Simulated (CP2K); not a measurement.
# PBE-D4/x2c-TZVPall (DKH3, ngrids 4) run of InNH3Cl (SMILES [NH2][InH][Cl]), part 2 of 2

CP2K 2026.2.

### Step 3. The distorted shape, same level

molecule.xyz

```xyz
6

N     -1.655339     0.201926    -0.795311
In     0.792100     0.148600     0.327900
Cl     0.990800    -1.771000     1.649200
H     -1.853939     0.775226    -1.599411
H     -2.192739    -0.650674    -0.818011
H      2.057500     1.273400     0.315800
```

gas.inp

```
&GLOBAL
    PROJECT_NAME gas
    RUN_TYPE ENERGY
    PRINT_LEVEL MEDIUM
&END GLOBAL

&FORCE_EVAL
    METHOD QUICKSTEP
    &DFT
        BASIS_SET_FILE_NAME ./x2c_tzvpall.basis
        POTENTIAL_FILE_NAME POTENTIAL
        &QS
            METHOD GAPW
            EPS_DEFAULT 1.0E-10
        &END QS
        &MGRID
            CUTOFF 250
            REL_CUTOFF 60
            NGRIDS 4
        &END MGRID
        # cluster boundary conditions
        &POISSON
            PERIODIC NONE
            POISSON_SOLVER WAVELET
        &END POISSON
        &SCF
            SCF_GUESS ATOMIC
            EPS_SCF 1.0E-06
            MAX_SCF 40
            &OT
                MINIMIZER DIIS
                PRECONDITIONER FULL_ALL
            &END OT
            &OUTER_SCF
                EPS_SCF 1.0E-06
                MAX_SCF 6
            &END OUTER_SCF
        &END SCF
        &XC
            &XC_FUNCTIONAL PBE
            &END XC_FUNCTIONAL
            &VDW_POTENTIAL
                POTENTIAL_TYPE PAIR_POTENTIAL
                &PAIR_POTENTIAL
                    TYPE DFTD4
                    REFERENCE_FUNCTIONAL PBE
                &END PAIR_POTENTIAL
            &END VDW_POTENTIAL
        &END XC
        &RELATIVISTIC
            METHOD DKH
            DKH_ORDER 3
            TRANSFORMATION ATOM
            POTENTIAL FULL
        &END RELATIVISTIC
        # extra output
        &PRINT
            &MOMENTS
                PERIODIC F
                REFERENCE COM
                MAX_MOMENT 1
            &END MOMENTS
            &MO_CUBES
                NLUMO 3
                NHOMO -1
                WRITE_CUBE F
            &END MO_CUBES
            &HIRSHFELD OFF
            &END HIRSHFELD
        &END PRINT
    &END DFT
    # structure
    &SUBSYS
        &CELL
            ABC 11.3 11.3 11.3
            PERIODIC NONE
        &END CELL
        &TOPOLOGY
            COORD_FILE_NAME molecule.xyz
            COORD_FILE_FORMAT XYZ
            &CENTER_COORDINATES
            &END CENTER_COORDINATES
        &END TOPOLOGY
        &KIND N
            BASIS_SET x2c-TZVPall
            POTENTIAL ALL
        &END KIND
        &KIND In
            BASIS_SET x2c-TZVPall
            POTENTIAL ALL
            &POTENTIAL
                10 19 20
                0.50000000 0
            &END POTENTIAL
        &END KIND
        &KIND Cl
            BASIS_SET x2c-TZVPall
            POTENTIAL ALL
        &END KIND
        &KIND H
            BASIS_SET x2c-TZVPall
            POTENTIAL ALL
        &END KIND
    &END SUBSYS
&END FORCE_EVAL
```

Command:

```
$ OMP_NUM_THREADS=1 cp2k.psmp -i gas.inp -o gas.out
```

The program printed:

```text
CP2K| version string:                                       CP2K version 2026.2
 CP2K| Input file name                                                   gas.inp

 GLOBAL| Basis set file name                                 ./x2c_tzvpall.basis
 GLOBAL| Potential file name                                           POTENTIAL
 GLOBAL| Coordinate file name                                       molecule.xyz
 GLOBAL| Method name                                                        CP2K
 GLOBAL| Project name                                                        gas
 GLOBAL| Run type                                                         ENERGY
 GLOBAL| FFT library                                                       FFTW3
 GLOBAL| Diagonalization library                                       ScaLAPACK
 GLOBAL| Global print level                                               MEDIUM
 GLOBAL| Total number of message passing processes                             1
 GLOBAL| Number of threads for this process                                    1
 GLOBAL| CPU model name                                                  UNKNOWN

 CELL| Volume [angstrom^3]:                                          1442.897000
 CELL| Vector a [angstrom]:      11.300     0.000     0.000   |a| =    11.300000
 CELL| Vector b [angstrom]:       0.000    11.300     0.000   |b| =    11.300000
 CELL| Vector c [angstrom]:       0.000     0.000    11.300   |c| =    11.300000
 CELL| Angle (b,c), alpha [degree]:                                    90.000000
 CELL| Angle (a,c), beta  [degree]:                                    90.000000
 CELL| Angle (a,b), gamma [degree]:                                    90.000000
 CELL| Numerically orthorhombic:                                             YES
 CELL| Periodicity                                                          NONE

 GENERATE|  Preliminary Number of Bonds generated:                             0
 GENERATE|  Achieved consistency in connectivity generation.

 DFT| Spin restricted Kohn-Sham (RKS) calculation                            RKS
 DFT| Multiplicity                                                             1
 DFT| Number of spin states                                                    1
 DFT| Charge                                                                   0
 DFT| Self-interaction correction (SIC)                                       NO
 DFT| Cutoffs: density                                              1.000000E-10
 DFT|          gradient                                             1.000000E-10
 DFT|          tau                                                  1.000000E-10
 DFT|          cutoff_smoothing_range                               0.000000E+00
 DFT| XC density smoothing                                                  NONE
 DFT| XC derivatives                                                          PW

 FUNCTIONAL| PBE:

 vdW POTENTIAL|                                                   Pair Potential
 vdW POTENTIAL|          DFT-D4(Version 4.0)
 vdW POTENTIAL|          see
 vdW POTENTIAL|          E. Caldeweyher et al, PCCP 22: 8499 (2020)
 vdW POTENTIAL|          E. Caldeweyher et al, JCP 150: 154122 (2019)
 vdW POTENTIAL|          E. Caldeweyher et al, JCP 147: 034112 (2017)

 QS| Method:                                                                GAPW
 QS| Density plane wave grid type                        NON-SPHERICAL FULLSPACE
 QS| Number of grid levels:                                                    4
 QS| Density cutoff [a.u.]:                                                125.0
 QS| Multi grid cutoff [a.u.]: 1) grid level                               125.0
 QS|                           2) grid level                                41.7
 QS|                           3) grid level                                13.9
 QS|                           4) grid level                                 4.6
 QS| Grid level progression factor:                                          3.0
 QS| Relative density cutoff [a.u.]:                                        30.0
 QS| Interaction thresholds: eps_pgf_orb:                                1.0E-05
 QS|                         eps_filter_matrix:                          0.0E+00
 QS|                         eps_core_charge:                            1.0E-12
 QS|                         eps_rho_gspace:                             1.0E-10
 QS|                         eps_rho_rspace:                             1.0E-10
 QS|                         eps_gvg_rspace:                             1.0E-05
 QS|                         eps_ppl:                                    1.0E-02
 QS|                         eps_ppnl:                                   1.0E-07
 QS| GAPW|      One center basis from orbital basis primitives
 QS| GAPW|                   eps_fit:                                    1.0E-04
 QS| GAPW|                   eps_iso:                                    1.0E-12
 QS| GAPW|                   eps_svd:                                    1.0E-08
 QS| GAPW|                   eps_cpc:                                    1.0E-10
 QS| GAPW|   atom-r-grid: quadrature:                                     GC_LOG
 QS| GAPW|      atom-s-grid:  max l :                                          6
 QS| GAPW|      max_l_rho0 :                                                   2

 ATOMIC KIND INFORMATION

  1. Atomic kind: N                                     Number of atoms:       1

     Orbital Basis Set                                               x2c-TZVPall

[... 221 lines left out ...]
  Step     Update method      Time    Convergence         Total energy    Change
[... 18 lines left out ...]
  Core Hamiltonian energy:                                  -5759.09570484604410
  Hartree energy:                                             393.30385720372414
  Exchange-correlation energy:                                -33.16991756342724
  Dispersion energy:                                           -0.00384629754905
[... 1 line left out ...]
  GAPW| Exc from hard and soft atomic rho1:                  -165.15028194772970
  GAPW| local Eh = 1 center integrals:                        407.09347518500329

  Total energy:                                             -6762.51503288774438

  outer SCF iter =    1 RMS gradient =   0.63E-03 energy =      -6762.5150328877

  ----------------------------------- OT ---------------------------------------
  Minimizer      : DIIS                : direct inversion
                                         in the iterative subspace
                                         using   7 DIIS vectors
                                         safer DIIS on
  Preconditioner : FULL_ALL            : diagonalization, state selective
  Precond_solver : DEFAULT
  stepsize       :    0.15000000                  energy_gap     :    0.08000000
  eps_taylor     :   0.10000E-15                  max_taylor     :             4
  ----------------------------------- OT ---------------------------------------

  Step     Update method      Time    Convergence         Total energy    Change
  ------------------------------------------------------------------------------
     1 OT DIIS     0.15E+00    2.0     0.01402627     -6762.5216426194 -6.61E-03
     2 OT DIIS     0.15E+00    1.0     0.02182028     -6762.5957262726 -7.41E-02
     3 OT DIIS     0.15E+00    1.0     0.01694529     -6762.6181713991 -2.24E-02
[... 28 lines of this table left out ...]
    32 OT DIIS     0.15E+00    1.0     0.00000079     -6762.9685993555  1.26E-08

  *** SCF run converged in    32 steps ***

  Electronic density on regular grids:        -43.2743013240       32.7256986760
  Core density on regular grids:               76.0000000000       -0.0000000000
  Hard and soft densities (Lebedev):          -85.4592883157      -52.7335676604
  Total Rho_soft + Rho1_hard - Rho1_soft      -76.0000219793
  Total charge density (r-space):              -0.0000219793
  Total Rho_soft + Rho0_soft (g-space):        -0.0000002178

  Overlap energy of the core charge distribution:               0.00000049294398
  Self energy of the core charge distribution:              -1605.49261511466511
  Core Hamiltonian energy:                                  -5759.49865854404379
  Hartree energy:                                             393.12777225870542
  Exchange-correlation energy:                                -33.09151027742377
  Dispersion energy:                                           -0.00384629754905

  GAPW| Exc from hard and soft atomic rho1:                  -165.25832828270205
  GAPW| local Eh = 1 center integrals:                        407.24858640924811

  Total energy:                                             -6762.96859935548582

  outer SCF iter =    2 RMS gradient =   0.79E-06 energy =      -6762.9685993555
  outer SCF loop converged in   2 iterations or   72 steps

 !-----------------------------------------------------------------------------!
                     Mulliken Population Analysis

 #  Atom  Element  Kind  Atomic population                           Net charge
       1     N        1          7.741482                             -0.741482
       2     In       2         48.444141                              0.555859
       3     Cl       3         17.265386                             -0.265386
       4     H        4          0.773676                              0.226324
       5     H        4          0.765771                              0.234229
       6     H        4          1.009544                             -0.009544
 # Total charge                             76.000000                  0.000000

 !-----------------------------------------------------------------------------!

 ELECTRIC/MAGNETIC MOMENTS
  Reference Point [Bohr]             11.94424600     10.67849648     11.56583911
  Charges
    Electronic=    -76.00000000    Core=    76.00000000    Total=     0.00000000
  Dipoles are based on the traditional operator.
  Dipole moment [Debye]
    X=  0.1254554E+01 Y=  0.1742707E+01 Z= -0.1252558E+01  Total=      2.4859273

  Eigenvalues of the occupied subspace spin            1
 ---------------------------------------------
   -1139.07246731   -176.40709954   -143.66969222   -143.66862882
    -143.66820247   -101.24377398    -32.91136484    -25.00699516
     -25.00311004    -25.00131408    -15.70691670    -15.70621428
[... 6 lines of this table left out ...]
      -0.26239231     -0.18416221
 Fermi Energy [eV] :   -5.011309

  Using OT eigensolver for additional unoccupied orbitals spin            1
  Lowest Eigenvalues of the unoccupied subspace spin            1
 -----------------------------------------------------
 WARNING : did not converge in ot_eigensolver
 number of iterations          299  exceeded maximum
 current gradient / target gradient   2.2007061075706695E-005  /    1.0000000000000001E-005
      -0.14521257     -0.09101061     -0.02465072

 HOMO - LUMO gap [eV] :    1.059874

 ENERGY| Total FORCE_EVAL ( QS ) energy [hartree]          -6762.968599355485821

 MEMORY| Estimated peak process memory [MiB]                                 610

 -------------------------------------------------------------------------------
 ----                             MULTIGRID INFO                            ----
 -------------------------------------------------------------------------------
 count for grid        1:        1135239          cutoff [a.u.]          125.00
 count for grid        2:          37313          cutoff [a.u.]           41.67
 count for grid        3:          13676          cutoff [a.u.]           13.89
 count for grid        4:           1118          cutoff [a.u.]            4.63
 total gridlevel count  :        1187346

 -------------------------------------------------------------------------------
 -                                                                             -
 -                                T I M I N G                                  -
 -                                                                             -
 -------------------------------------------------------------------------------
 SUBROUTINE                       CALLS  ASD         SELF TIME        TOTAL TIME
                                MAXIMUM       AVERAGE  MAXIMUM  AVERAGE  MAXIMUM
 CP2K                                 1  1.0    0.019    0.019   72.416   72.416
 qs_energies                          1  2.0    0.000    0.000   72.045   72.045
 scf_env_do_scf                       1  3.0    0.000    0.000   70.987   70.987
 scf_env_do_scf_inner_loop           72  4.0    0.005    0.005   68.877   68.877
 qs_ks_update_qs_env                 74  5.0    0.001    0.001   63.532   63.532
 rebuild_ks_matrix                   72  6.0    0.000    0.000   63.528   63.528
 qs_ks_build_kohn_sham_matrix        72  7.0    0.010    0.010   63.527   63.527
 qs_vxc_create                       72  8.0    0.001    0.001   31.372   31.372
 xc_vxc_pw_create                    72  9.0    0.404    0.404   31.371   31.371
 fft_wrap_pw1pw2                   1445 10.1    0.021    0.021   27.883   27.883
 fft_wrap_pw1pw2_130               1010 11.4    0.182    0.182   27.262   27.262
 xc_rho_set_and_dset_create          72 10.0    0.269    0.269   21.354   21.354
 fft3d_s                           1446 12.1   17.069   17.069   17.081   17.081
 xc_functional_eval                 936 10.1    0.003    0.003   15.950   15.950
 pbe_lda_eval                       936 11.1   15.948   15.948   15.948   15.948
 -------------------------------------------------------------------------------

 -------------------------------------------------------------------------------
```

It took 73 s on 1 thread of Arm Neoverse V2, shared host; peak memory 0.63 GiB.

### Step 4. Results

This closing draws on all 2 parts.

At PBE-D4/x2c-TZVPall (DKH3, ngrids 4):

```
                                                          quantity           value
                                         first shape: total energy  -6763.03535 Eh
                                        first shape: dipole moment          3.15 D
                                          first shape: HOMO energy        -6.15 eV
                                          first shape: LUMO energy        -2.21 eV
                                        first shape: HOMO–LUMO gap         3.95 eV
                                    first shape: dispersion energy   -10.35 kJ/mol
                                     distorted shape: total energy  -6762.96860 Eh
                                    distorted shape: dipole moment          2.49 D
                                      distorted shape: HOMO energy        -5.01 eV
                                      distorted shape: LUMO energy        -3.95 eV
                                    distorted shape: HOMO–LUMO gap         1.06 eV
                                distorted shape: dispersion energy   -10.10 kJ/mol
energy change with the N1–In2 bond stretched from 1.995 to 2.693 Å        1.816 eV
```

What this shows: With the N1–In2 bond stretched from 1.995 to 2.693 Å the energy rises by 1.82 eV (42 kcal/mol). The first shape isn't relaxed at this level, so the change isn't measured from a minimum.
